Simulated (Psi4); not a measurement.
# CHClFNSi (SMILES FC1=N[SiH]1Cl) at B3LYP/6-31G(d) (spherical functions)

Aim: the vertical ionisation energy of CHClFNSi at B3LYP/6-31G* (spherical functions), from 2 runs. 

Program for the calculation: Psi4 1.11.

2 further runs of the same task are left out: 2 set aside as unsound or not needed.

### Step 1. The system as given

The species is CHClFNSi (6 atoms), meant as a singlet with charge 0. As SMILES, `FC1=N[SiH]1Cl`. The shape is that of a PBE0-D4/def2-TZVP optimisation.

Bond lengths: F1–C2 1.310 Å, C2–N3 1.270 Å, C2–Si4 1.756 Å, N3–Si4 1.774 Å, Si4–Cl5 2.023 Å, Si4–H6 1.469 Å. Angles: F1–C2–N3 128.1°, F1–C2–Si4 162.2°, N3–C2–Si4 69.7°, C2–N3–Si4 68.1°, C2–Si4–N3 42.2°, C2–Si4–Cl5 123.2°, N3–Si4–Cl5 119.8°, C2–Si4–H6 125.2°, N3–Si4–H6 120.9°, Cl5–Si4–H6 109.4°.

### Step 2. Energy and forces at B3LYP/6-31G(d) (spherical functions)

Contents of run.py:

```python
import psi4

psi4.set_memory(2200000000)
psi4.set_num_threads(1)
psi4.core.set_output_file('psi4.out', False)

m = psi4.geometry("""
0 1
F      0.29914365    -4.31103221    -1.20696808
C      0.40931468    -1.97230716    -0.40081091
N      2.34382731    -0.74020572     0.30424591
Si    -0.44200694     1.12098554     0.44370769
Cl    -0.99342902     3.91211102    -2.10987922
H     -1.53748117     1.86969503     2.88258823
units au
symmetry c1
""")

psi4.set_options({
    'basis': '6-31G*',
    'puream': True,
    'e_convergence': 1e-09,
    'd_convergence': 1e-08,
    'scf_type': 'pk',
    'dft_radial_points': 99,
    'dft_spherical_points': 590,
})

result, w = psi4.gradient('b3lyp', molecule=m, return_wfn=True)
psi4.oeprop(w, 'WIBERG_LOWDIN_INDICES', 'MAYER_INDICES', 'QUADRUPOLE', title='B3LYP')
print('gradient / Eh bohr^-1')
print(result.np.round(6))
print(f'energy = {w.energy():.10f} Eh')
for k, v in sorted(psi4.core.scalar_variables().items()):
    print(f'{k:45s} {v:18.10f}')
```

Started as:

```sh
$ python run.py
```

psi4.out:

```text
[...]
  Running in c1 symmetry.
[...]
  Nuclear repulsion =  257.916144839213473
[...]
  Multiplicity = 1
[...]
  Nalpha       = 27
  Nbeta        = 27
[...]
    Number of basis functions: 80
[...]
   @RKS iter   1:  -942.73709047460090    1.43359e-01   8.59518e-03 ADIIS/DIIS
[...]
   @RKS iter  13:  -942.96630496496687   -2.27374e-13   4.32849e-09 DIIS
[...]
    Orbital Energies [Eh]
    ---------------------
    Doubly Occupied:
       1A   -101.547620     2A    -66.201605     3A    -24.742454
       4A    -14.351765     5A    -10.319798     6A     -9.482771
       7A     -7.243242     8A     -7.237265     9A     -7.236719
      10A     -5.358676    11A     -3.718112    12A     -3.716942
      13A     -3.715242    14A     -1.265319    15A     -0.965304
      16A     -0.860029    17A     -0.623848    18A     -0.568714
      19A     -0.503482    20A     -0.493677    21A     -0.457823
      22A     -0.429363    23A     -0.393058    24A     -0.367953
      25A     -0.348137    26A     -0.344076    27A     -0.268713
[...]
  @RKS Final Energy:  -942.96630496496687
   => Energetics <=
    Nuclear Repulsion Energy =            257.9161448392134730
    One-Electron Energy =               -1814.5732799115485250
    Two-Electron Energy =                 672.0972362933607656
    DFT Exchange-Correlation Energy =     -58.4064061859925800
    Empirical Dispersion Energy =           0.0000000000000000
    VV10 Nonlocal Energy =                  0.0000000000000000
    Total Energy =                       -942.9663049649668665
[...]
  -Total Gradient:
     Atom            X                  Y                   Z
    ------   -----------------  -----------------  -----------------
       1        0.001925893488     0.011508475037     0.004088940280
       2        0.005080177614     0.001469328983     0.001118145187
       3       -0.015445675337    -0.002504323639    -0.003528883684
       4        0.006430652784    -0.002041447161    -0.008301097651
       5        0.001743283311    -0.008260176645     0.007306263568
       6        0.000267182091    -0.000196237469    -0.000692262055
[...]
 Multipole Moments:
 ------------------------------------------------------------------------------------
     Multipole            Electronic (a.u.)      Nuclear  (a.u.)        Total (a.u.)
 ------------------------------------------------------------------------------------
 L = 1.  Multiply by 2.5417464519 to convert [e a0] to [Debye]
 Dipole X            :         -0.2254696           -0.4624778           -0.6879474
 Dipole Y            :         -1.1924179            1.4357175            0.2432996
 Dipole Z            :         -2.3326452            2.7001277            0.3674825
 Magnitude           :                                                    0.8170127
 L = 2.  Multiply by 1.3450342976 to convert [e a0^2] to [Debye ang]
 Quadrupole XX       :        -94.6127201           61.9723350          -32.6403850
 Quadrupole XY       :        104.0032746         -102.8867605            1.1165141
[...]
```

Standard output:

```text
gradient / Eh bohr^-1
[[ 0.001926  0.011508  0.004089]
 [ 0.00508   0.001469  0.001118]
 [-0.015446 -0.002504 -0.003529]
 [ 0.006431 -0.002041 -0.008301]
 [ 0.001743 -0.00826   0.007306]
 [ 0.000267 -0.000196 -0.000692]]
energy = -942.9663049650 Eh
CURRENT ENERGY                                   -942.9663049650
CURRENT REFERENCE ENERGY                         -942.9663049650
DD SOLVATION ENERGY                                 0.0000000000
DFT FUNCTIONAL TOTAL ENERGY                      -942.9663049650
DFT TOTAL ENERGY                                 -942.9663049650
DFT VV10 ENERGY                                     0.0000000000
DFT XC ENERGY                                     -58.4064061860
GRID ELECTRONS ALPHA                               27.0000001711
GRID ELECTRONS BETA                                27.0000001711
GRID ELECTRONS TOTAL                               54.0000003423
NUCLEAR REPULSION ENERGY                          257.9161448392
ONE-ELECTRON ENERGY                             -1814.5732799115
PCM POLARIZATION ENERGY                             0.0000000000
PE ENERGY                                           0.0000000000
SCF ITERATION ENERGY                             -942.9663049650
SCF ITERATIONS                                     13.0000000000
SCF TOTAL ENERGY                                 -942.9663049650
TWO-ELECTRON ENERGY                               672.0972362934
XC GRID RADIAL POINTS                              99.0000000000
XC GRID SPHERICAL POINTS                          590.0000000000
XC GRID TOTAL POINTS                           333310.0000000000
```

Wall time 33 s (1 thread of Intel Xeon Platinum 8259CL at 2.50GHz (Skylake/Cascade Lake), shared host); peak memory 0.91 GiB.

### Step 3. The doublet cation: a single-point energy at UB3LYP/6-31G(d) (spherical functions)

Contents of chclfnsi.xyz:

```xyz
6
CHClFNSi
F      0.158300    -2.281300    -0.638700
C      0.216600    -1.043700    -0.212100
N      1.240300    -0.391700     0.161000
Si    -0.233900     0.593200     0.234800
Cl    -0.525700     2.070200    -1.116500
H     -0.813600     0.989400     1.525400
```

Contents of chclfnsi_ase.py:

```python
import numpy as np
from ase.calculators.psi4 import Psi4
from ase.io import read

mol = read('chclfnsi.xyz')
calc = Psi4(atoms=mol, method='b3lyp', basis='6-31G*', memory='2200MB', num_threads=1, charge=1, multiplicity=2, label='chclfnsi', reference='uks')
calc.psi4.set_options({'puream': True, 'e_convergence': 1e-09, 'd_convergence': 1e-08, 'scf_type': 'pk', 'dft_radial_points': 99, 'dft_spherical_points': 590, 'maxiter': 100})
mol.calc = calc

print(f'energy: {mol.get_potential_energy():.6f} eV')
```

Started as:

```sh
$ python chclfnsi_ase.py
```

chclfnsi.dat:

```text
[...]
  Running in c1 symmetry.
[...]
  Nuclear repulsion =  257.916144657430209
[...]
  Multiplicity = 2
[...]
  Nalpha       = 27
  Nbeta        = 26
[...]
    Number of basis functions: 80
[...]
   @UKS iter   1:  -942.45664314179362    4.23806e-01   6.84886e-03 ADIIS/DIIS
[...]
   @UKS iter  17:  -942.60494542842196   -1.59162e-12   6.03754e-09 DIIS
[...]
   @S^2 Observed:                7.547965728E-01
[...]
    Orbital Energies [Eh]
    ---------------------
    Alpha Occupied:
       1A   -101.764589     2A    -66.464487     3A    -25.004586
       4A    -14.673546     5A    -10.612228     6A     -9.697889
       7A     -7.458541     8A     -7.453997     9A     -7.450768
      10A     -5.619337    11A     -3.980310    12A     -3.977994
      13A     -3.974229    14A     -1.520514    15A     -1.266624
      16A     -1.071648    17A     -0.881387    18A     -0.845767
      19A     -0.756736    20A     -0.748380    21A     -0.724431
      22A     -0.658460    23A     -0.652971    24A     -0.601526
      25A     -0.596099    26A     -0.559719    27A     -0.553634
    Alpha Virtual:
[...]
  @UKS Final Energy:  -942.60494542842196
   => Energetics <=
    Nuclear Repulsion Energy =            257.9161446574302090
    One-Electron Energy =               -1801.1981507309578774
    Two-Electron Energy =                 658.7816030253495683
    DFT Exchange-Correlation Energy =     -58.1045423802439203
    Empirical Dispersion Energy =           0.0000000000000000
    VV10 Nonlocal Energy =                  0.0000000000000000
    Total Energy =                       -942.6049454284219564
[...]
 Multipole Moments:
 ------------------------------------------------------------------------------------
     Multipole            Electronic (a.u.)      Nuclear  (a.u.)        Total (a.u.)
 ------------------------------------------------------------------------------------
 L = 1.  Multiply by 2.5417464519 to convert [e a0] to [Debye]
 Dipole X            :          0.1734619           -0.4624778           -0.2890159
 Dipole Y            :         -1.6992471            1.4357175           -0.2635296
 Dipole Z            :         -1.8573124            2.7001277            0.8428153
 Magnitude           :                                                    0.9291479
[...]
```

The script printed:

```text
energy: -25649.587039 eV
```

Wall time 41 s (1 thread of Intel Xeon Platinum 8259CL at 2.50GHz (Skylake/Cascade Lake), shared host); peak memory 0.93 GiB.

### Step 4. Summary of results

At B3LYP/6-31G* (spherical functions):

| quantity | value |
| --- | --- |
| singlet CHClFNSi: total energy | -942.96630 Eh |
| singlet CHClFNSi: dipole moment | 2.08 D |
| singlet CHClFNSi: HOMO energy | -7.31 eV |
| singlet CHClFNSi: LUMO energy | -0.80 eV |
| singlet CHClFNSi: HOMO–LUMO gap | 6.52 eV |
| singlet CHClFNSi: largest force on an atom | 0.825 eV/Å |
| doublet cation: total energy | -942.60495 Eh |
| doublet cation: HOMO energy (highest over α and β) | -15.05 eV |
| doublet cation: LUMO energy (lowest over α and β) | -12.35 eV |
| doublet cation: ⟨S²⟩ | 0.755 |
| vertical ionisation energy (to the doublet cation) | 9.833 eV |

The vertical ionisation energy comes to 9.83 eV (227 kcal/mol). The largest force (singlet CHClFNSi) is 0.82 eV/Å: the shape isn't a stationary point for this species at this level. The negative HOMO energy of the first species, 7.31 eV, lies 2.52 eV below that difference.
